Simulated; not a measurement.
**NbCu: relaxation of cell and atoms with PBEsol**

Crystal: NbCu.

```xyz
2
Lattice="0.0000 2.5622 2.5622 2.5622 0.0000 2.5622 2.5622 2.5622 0.0000" Properties=species:S:1:pos:R:3 pbc="T T T"
Nb    0.0000    0.0000    0.0000
Cu    2.5622    2.5622    2.5622
```

The cell was built by a generator and needn't be a form met in nature.

```
Program               : unnamed code
Task                  : relaxation of cell and atoms
Functional            : PBEsol
Potentials or basis   : built-in PAW
Cutoff                : 420 eV (not typed: the program's choice for these potentials)
k mesh                : 9 × 9 × 9
Occupations           : fermi-dirac, width 0.05 eV
Spin                  : no spin polarisation
Target pressure       : 30 GPa
Target pressure (GPa) : 30
```

| Item | Value |
| --- | --- |
| Relaxed volume | 14.08 Å³/atom |
| Relaxed cell | a = 3.415 Å, b = 3.415 Å, c = 3.415 Å, α = 60.00°, β = 60.00°, γ = 60.00° |
| Space group after relaxing (to 0.05 Å) | Fm-3m (No. 225) |
| Energy change on relaxing (the enthalpy is what falls) | +160.1 meV/atom |
| Ionic steps | 5 |
| Pressure after relaxing | 30.0 GPa |
| Band gap on the k mesh | none (metal or under the smearing width) |

Step by step:
| step | energy change (eV) | largest force (eV/Å) | volume (Å³) |
| --- | --- | --- | --- |
| 1 | 0.0000 | 0.0000 | 33.64 |
| 2 | 0.1898 | 0.0000 | 28.96 |
| 3 | 0.3633 | 0.0000 | 27.94 |
| 4 | 0.3184 | 0.0000 | 28.17 |
| 5 | 0.3202 | 0.0000 | 28.17 |

Final structure:
```xyz
2
Lattice="0.0000 2.4150 2.4150 2.4150 0.0000 2.4150 2.4150 2.4150 0.0000" Properties=species:S:1:pos:R:3 pbc="T T T"
Nb    0.0000    0.0000    0.0000
Cu    2.4150    2.4150    2.4150
```

Levels at points of the mesh, in eV from the Fermi level:
```
           k point  band 12  band 13  band 14  band 15  band 16  band 17  band 18  band 19  band 20
(0.00, 0.00, 0.00)    -4.87    -4.87    -4.87     1.29     1.29     1.29     3.13     3.13     9.46
```

It took 7.1 s on 2 threads of Arm Neoverse N1 (shared host), peak memory 0.32 GiB.

Caveat: the volume moved by over 15 %; the plane-wave basis is chosen anew once the cell has moved, so the energies of steps on either side of that aren't comparable; the PAW data sets come from PBE, with cores solved anew for the run's functional, which leaves a small shift of forces and pressure.
